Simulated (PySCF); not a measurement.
# C₂H₇GaGe: NMR shifts at several levels of theory, part 2 of 2

PySCF 2.14.0. Atoms count from 0.

### 9 NMR shieldings: KT3/pcSseg-2

Job settings and geometry (Å):

```
{"job": {"kind": "nmr", "xc": "KT3", "basis": "pcSseg-2", "pop": false}, "charge": 0, "multiplicity": 1}
C     -0.027425     0.849714    -1.366232
C      0.113425     0.132759    -0.235320
Ga     1.928292    -0.401642     0.280120
Ge    -1.456792    -0.338072     0.813658
H     -1.003330     1.194136    -1.739852
H      0.833573     1.135846    -1.987053
H      2.193655    -1.247248     1.577941
H      3.098540     0.055888    -0.667674
H     -1.578584    -1.870521     0.930885
H     -2.724551     0.226375     0.138684
H     -1.338501     0.236869     2.239231
```

Level: GIAO KT3/pcSseg-2 NMR shielding, non-relativistic, gas phase.

The log of the run:

```text
coarse grid: 42496 points
cycle   1  E = -4099.2015982039  dE = -1.152e+00  |g| = 9.225e-01  |ddm| = 2.406e+00
cycle   2  E = -4098.9661260316  dE =  2.355e-01  |g| = 1.373e+00  |ddm| = 1.160e+00
cycle   3  E = -4099.2685720744  dE = -3.024e-01  |g| = 2.603e-01  |ddm| = 9.918e-01
cycle   4  E = -4099.2847038846  dE = -1.613e-02  |g| = 1.070e-01  |ddm| = 2.841e-01
cycle   5  E = -4099.2867111310  dE = -2.007e-03  |g| = 2.257e-02  |ddm| = 7.822e-02
cycle   6  E = -4099.2867535416  dE = -4.241e-05  |g| = 1.577e-02  |ddm| = 2.399e-02
cycle   7  E = -4099.2868124792  dE = -5.894e-05  |g| = 4.752e-03  |ddm| = 1.176e-02
cycle   8  E = -4099.2868187546  dE = -6.275e-06  |g| = 1.047e-03  |ddm| = 3.449e-03
final grid: 86352 points
cycle   9  E = -4099.2868116121  dE =  4.944e-07  |g| = 2.010e-03  |ddm| = 3.445e-03
cycle  10  E = -4099.2868084860  dE =  3.126e-06  |g| = 4.219e-03  |ddm| = 3.275e-03
cycle  11  E = -4099.2868122105  dE = -3.725e-06  |g| = 7.304e-04  |ddm| = 2.513e-03
cycle  12  E = -4099.2868123355  dE = -1.250e-07  |g| = 3.664e-05  |ddm| = 4.456e-04
cycle  13  E = -4099.2868123359  dE = -3.765e-10  |g| = 1.108e-05  |ddm| = 3.948e-05
converged SCF energy = -4099.2868123359

GIAO shielding tensors (ppm)
atom      isotropic    diamagn.    paramagn.     s11        s22        s33       span
  0 C       28.201     252.541    -224.340    -80.561     32.274    132.890    213.451
  1 C       22.436     245.807    -223.371    -74.554    -36.006    177.868    252.422
  2 Ga    1217.019    2643.908   -1426.889   1088.095   1200.486   1362.477    274.381
  3 Ge    1531.644    2761.051   -1229.407   1399.684   1539.298   1655.950    256.266
  4 H       24.018      30.463      -6.445     21.099     22.694     28.260      7.161
  5 H       24.366      29.952      -5.585     21.473     22.722     28.904      7.431
  6 H       25.262      28.963      -3.701     20.759     21.268     33.759     13.000
  7 H       25.515      28.789      -3.274     20.359     21.773     34.413     14.054
  8 H       27.038      29.332      -2.294     21.288     22.828     36.997     15.709
  9 H       27.353      29.329      -1.976     21.848     22.828     37.385     15.537
 10 H       27.039      29.330      -2.291     21.293     22.821     37.003     15.710
```

Wall time 58 s (1 thread of Arm Neoverse V1, shared host); peak memory 1 GiB.

Key values: δ C1 158.9, C0 153.1, Ga2 502, Ge3 -196, H4 7.34, H5 6.99 ppm.

### 10 Shielding tensors: B97-D/pcSseg-2

The job, as its differences from that of step 9:

```diff
@@ -1,2 +1,2 @@
-{"job": {"kind": "nmr", "xc": "KT3", "basis": "pcSseg-2", "pop": false}, "charge": 0, "multiplicity": 1}
+{"job": {"kind": "nmr", "xc": "B97-D", "basis": "pcSseg-2", "pop": false}, "charge": 0, "multiplicity": 1}
 C     -0.027425     0.849714    -1.366232
```

With the program's defaults for keys left out, this is: GIAO B97-D/pcSseg-2 NMR shielding, non-relativistic, gas phase.

The log of the run:

```text
coarse grid: 42496 points
cycle   1  E = -4084.1585281537  dE = -1.143e+00  |g| = 1.331e+00  |ddm| = 2.363e+00
cycle   2  E = -4083.8139987061  dE =  3.445e-01  |g| = 2.009e+00  |ddm| = 1.240e+00
cycle   3  E = -4084.2585337019  dE = -4.445e-01  |g| = 3.206e-01  |ddm| = 1.077e+00
cycle   4  E = -4084.2787774341  dE = -2.024e-02  |g| = 1.570e-01  |ddm| = 3.434e-01
cycle   5  E = -4084.2839151985  dE = -5.138e-03  |g| = 2.246e-02  |ddm| = 1.139e-01
cycle   6  E = -4084.2839647412  dE = -4.954e-05  |g| = 1.541e-02  |ddm| = 2.344e-02
cycle   7  E = -4084.2840082250  dE = -4.348e-05  |g| = 5.550e-03  |ddm| = 1.120e-02
cycle   8  E = -4084.2840160155  dE = -7.791e-06  |g| = 1.650e-03  |ddm| = 3.907e-03
final grid: 86352 points
cycle   9  E = -4084.2840175705  dE =  2.824e-06  |g| = 3.832e-03  |ddm| = 4.445e-03
cycle  10  E = -4084.2839962358  dE =  2.133e-05  |g| = 9.692e-03  |ddm| = 7.702e-03
cycle  11  E = -4084.2840209034  dE = -2.467e-05  |g| = 1.136e-03  |ddm| = 5.868e-03
cycle  12  E = -4084.2840211317  dE = -2.282e-07  |g| = 5.661e-05  |ddm| = 6.400e-04
cycle  13  E = -4084.2840211325  dE = -7.967e-10  |g| = 2.214e-05  |ddm| = 5.904e-05
converged SCF energy = -4084.2840211325

GIAO shielding tensors (ppm)
atom      isotropic    diamagn.    paramagn.     s11        s22        s33       span
  0 C       20.818     251.410    -230.592    -90.851     23.042    130.261    221.112
  1 C       10.681     247.561    -236.880    -89.646    -50.648    172.336    261.982
  2 Ga    1126.428    2641.725   -1515.298    977.663   1089.734   1311.886    334.224
  3 Ge    1470.181    2758.720   -1288.539   1329.470   1479.785   1601.288    271.818
  4 H       23.970      30.412      -6.442     20.881     22.787     28.241      7.360
  5 H       24.310      29.991      -5.681     21.402     22.801     28.728      7.325
  6 H       24.934      28.676      -3.742     20.532     20.907     33.363     12.831
  7 H       25.202      28.479      -3.277     20.023     21.581     34.002     13.979
  8 H       26.861      28.970      -2.109     21.120     22.665     36.797     15.677
  9 H       27.191      28.949      -1.758     21.682     22.669     37.223     15.541
 10 H       26.862      28.968      -2.106     21.126     22.659     36.803     15.677
```

It took 57 s on 1 thread of Arm Neoverse V1, shared host; peak memory 1 GiB.

This run: δ C1 168.3, C0 158.2, Ga2 554, Ge3 -206, H4 7.43, H5 7.09 ppm.

### 11 Nuclear shieldings: B3LYP/pcSseg-2

The job, as its differences from that of step 10:

```diff
@@ -1,2 +1,2 @@
-{"job": {"kind": "nmr", "xc": "B97-D", "basis": "pcSseg-2", "pop": false}, "charge": 0, "multiplicity": 1}
+{"job": {"kind": "nmr", "xc": "B3LYP", "basis": "pcSseg-2", "pop": false}, "charge": 0, "multiplicity": 1}
 C     -0.027425     0.849714    -1.366232
```

Method: GIAO B3LYP/pcSseg-2 NMR shielding, non-relativistic, gas phase.

The log of the run:

```text
coarse grid: 42496 points
cycle   1  E = -4082.3017243359  dE = -1.127e+00  |g| = 1.614e+00  |ddm| = 2.337e+00
cycle   2  E = -4082.1044440017  dE =  1.973e-01  |g| = 2.140e+00  |ddm| = 1.040e+00
cycle   3  E = -4082.4455985137  dE = -3.412e-01  |g| = 1.957e-01  |ddm| = 7.376e-01
cycle   4  E = -4082.4494277283  dE = -3.829e-03  |g| = 1.011e-01  |ddm| = 1.430e-01
cycle   5  E = -4082.4508414103  dE = -1.414e-03  |g| = 1.428e-02  |ddm| = 5.521e-02
cycle   6  E = -4082.4508789037  dE = -3.749e-05  |g| = 8.178e-03  |ddm| = 1.326e-02
cycle   7  E = -4082.4508943839  dE = -1.548e-05  |g| = 6.813e-04  |ddm| = 4.678e-03
cycle   8  E = -4082.4508945266  dE = -1.427e-07  |g| = 1.748e-04  |ddm| = 8.022e-04
final grid: 86352 points
cycle   9  E = -4082.4508749709  dE = -2.071e-08  |g| = 2.691e-04  |ddm| = 2.292e-03
cycle  10  E = -4082.4508749568  dE =  1.411e-08  |g| = 4.105e-04  |ddm| = 3.995e-04
cycle  11  E = -4082.4508749836  dE = -2.684e-08  |g| = 1.844e-05  |ddm| = 2.197e-04
cycle  12  E = -4082.4508749837  dE = -1.037e-10  |g| = 9.794e-06  |ddm| = 2.310e-05
converged SCF energy = -4082.4508749837

GIAO shielding tensors (ppm)
atom      isotropic    diamagn.    paramagn.     s11        s22        s33       span
  0 C       13.801     249.697    -235.896   -108.631     18.730    131.303    239.934
  1 C        3.661     247.708    -244.047   -105.115    -62.002    178.100    283.215
  2 Ga    1144.285    2638.717   -1494.432    997.256   1107.379   1328.219    330.963
  3 Ge    1493.020    2755.160   -1262.140   1353.288   1503.454   1622.318    269.031
  4 H       23.955      30.538      -6.583     20.651     22.712     28.501      7.851
  5 H       24.295      30.237      -5.942     21.205     22.720     28.962      7.757
  6 H       25.079      28.529      -3.450     20.547     21.074     33.616     13.069
  7 H       25.331      28.408      -3.077     20.203     21.537     34.251     14.047
  8 H       26.973      28.835      -1.862     21.153     22.692     37.073     15.920
  9 H       27.262      28.833      -1.572     21.627     22.708     37.450     15.823
 10 H       26.974      28.833      -1.859     21.158     22.686     37.078     15.920
```

It took 42 s on 1 thread of Arm Neoverse V1, shared host; peak memory 1.4 GiB.

This run: δ C1 175.5, C0 165.4, Ga2 550, Ge3 -200, H4 7.43, H5 7.09 ppm.

### 12 Comparing the runs: NMR shifts

Shifts (ppm) of some atoms, chosen among heavy atoms and hydrogens apart, means over like atoms, with basis size and wall time:

```tsv
run	C0	C1	H4	H6	H8	Ga2	Ge3	functions	time
HF/pcSseg-2	166.7	162.4	7.38	5.31	4.02	401	-164	296	32 s
LDA/pcSseg-2	171.9	183.8	7.69	6.91	4.70	677	-219	296	58 s
PBE/pcSseg-2	164.9	174.0	7.57	6.46	4.45	582	-208	296	60 s
BLYP/pcSseg-2	162.6	177.8	7.44	6.46	4.40	589	-213	296	60 s
BP86/pcSseg-2	164.3	173.7	7.54	6.53	4.48	586	-208	296	60 s
OPBE/pcSseg-2	160.1	161.1	7.57	6.05	4.36	498	-194	296	57 s
KT2/pcSseg-2	156.2	162.6	7.41	6.39	4.40	563	-204	296	58 s
KT3/pcSseg-2	153.1	158.9	7.34	5.97	4.21	502	-196	296	58 s
B97-D/pcSseg-2	158.2	168.3	7.43	6.33	4.42	554	-206	296	57 s
B3LYP/pcSseg-2	165.4	175.5	7.43	6.18	4.32	550	-200	296	42 s
```

### 13 Outcome

The summary covers parts 1 to 2.

| quantity | value |
| --- | --- |
| ¹³C shifts against TMS (HF/pcSseg-2) | 166.7, 162.4 ppm |
| ¹H shifts against TMS (HF/pcSseg-2, means over atoms taken as alike) | 7.38, 7.10, 5.31, 4.02 ppm |
| ⁷¹Ga shifts against GaH4- (HF/pcSseg-2) | 401 ppm |
| ⁷³Ge shifts against GeMe4 (HF/pcSseg-2) | -164 ppm |
| range of the shift of Ga2 | 401 to 677 ppm |

**Reading.** Single values in the summary come from the first sound run of each kind (HF/pcSseg-2), which need not be the best level. At HF/pcSseg-2: The widest tensor belongs to C1: span 300 ppm, with a paramagnetic part of -217 ppm. In ppm, Ga2 moves most: its shift spreads over 276 ppm, from 401 (HF/pcSseg-2) to 677 (LDA/pcSseg-2). Spin-orbit coupling is left out, which matters for shieldings and couplings at and beside the heavy atoms.
